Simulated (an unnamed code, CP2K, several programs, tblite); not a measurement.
Energy against volume for Mg2SO as one 4-atom ordering (R-3m) on the rocksalt lattice, at fixed shape and fractional coordinates, computed by several methods (PBE and r2SCAN, where shown, with plane waves in the unnamed code); the cell shown is that of r2SCAN. With free coordinates or axes held, a curve is too stiff, and on another method's shape its minimum isn't the method's own volume. The symmetry is R-3m (No. 166, trigonal); conventional cell a = 3.340 Å, c = 16.492 Å, 13.28 Å³ an atom. Around O lie 6 Mg at 2.26 Å; around S lie 6 Mg at 2.48 Å; around Mg lie 3 O at 2.26 Å and 3 S at 2.48 Å. Note: simulated data, non-magnetic, for a generated structure that need not be the stable one. Energies count from each curve's lowest point; fits are third-order Birch-Murnaghan.

```
O S Mg
1.0
     1.66996    0.96415    5.49749
    -1.66996    0.96415    5.49749
     0.00000   -1.92831    5.49749
O S Mg
1 1 2
Cartesian
  1.6700 0.9642 5.4975
  0.0000 0.0000 8.2462
  0.0000 0.0000 4.3154
  0.0000 0.0000 12.1770
```

PBE, on the shape of its own relaxed cell:

| V (Å³/atom) | E (meV/atom) |
| --- | --- |
| 12.788 | 16.92 |
| 13.196 | 4.05 |
| 13.604 | 0.00 |
| 14.012 | 3.51 |
| 14.420 | 13.53 |

V₀ = 13.61 Å³ an atom and B₀ = 99 GPa.

GFN1-xTB (tblite), on the shape of the cell shown, as a cluster of 108 atoms at the zone centre:
```
V (Å³/atom)  E (meV/atom)
     11.684        126.26
     12.481         47.55
     13.277          9.26
     14.074          0.00
     14.871         11.90
```
This method gives a far smaller gap than DFT in a full basis, or none.
V₀ = 13.98 Å³ an atom and B₀ = 77 GPa.

**Question.** r2SCAN, on the shape of its own relaxed cell, gives
```
V (Å³/atom)  E (meV/atom)
     12.481         17.90
     12.879          4.26
     13.277          0.00
     13.676          3.82
     14.074         14.58
```
What equilibrium volume and bulk modulus follow?

**Answer.** V₀ = 13.28 Å³ an atom and B₀ = 108 GPa.

light PBE (260 eV and a coarse mesh), on the shape of the cell shown:
```csv
V (Å³/atom),E (meV/atom)
12.215,61.56
12.746,30.03
13.277,0.00
13.808,7.13
14.339,15.04
14.871,34.66
```
The points scatter about the fit by more than 0.3 meV an atom, since at so low a cutoff the number of plane waves jumps with the volume, so no fit is quoted.

PBE/DZVP (CP2K), on the shape of the cell shown:

| V (Å³/atom) | E (meV/atom) |
| --- | --- |
| 11.684 | 139.06 |
| 12.481 | 62.85 |
| 13.277 | 13.93 |
| 14.074 | 0.00 |
| 14.871 | 28.51 |

The points scatter about the fit by more than 0.3 meV an atom, so no fit is quoted.

Wall time of the runs, where recorded: PBE single point in the unnamed code (11 runs, 4 atoms), 0.51 to 2.2 s each on 2 threads; r2SCAN single point in the unnamed code (5 runs, 4 atoms), 5.4 to 6.3 s each on 2 threads. They ran on Arm Neoverse V1. The times give a sense of scale. The hosts were shared, so the times are rough. The unnamed code was a development build.
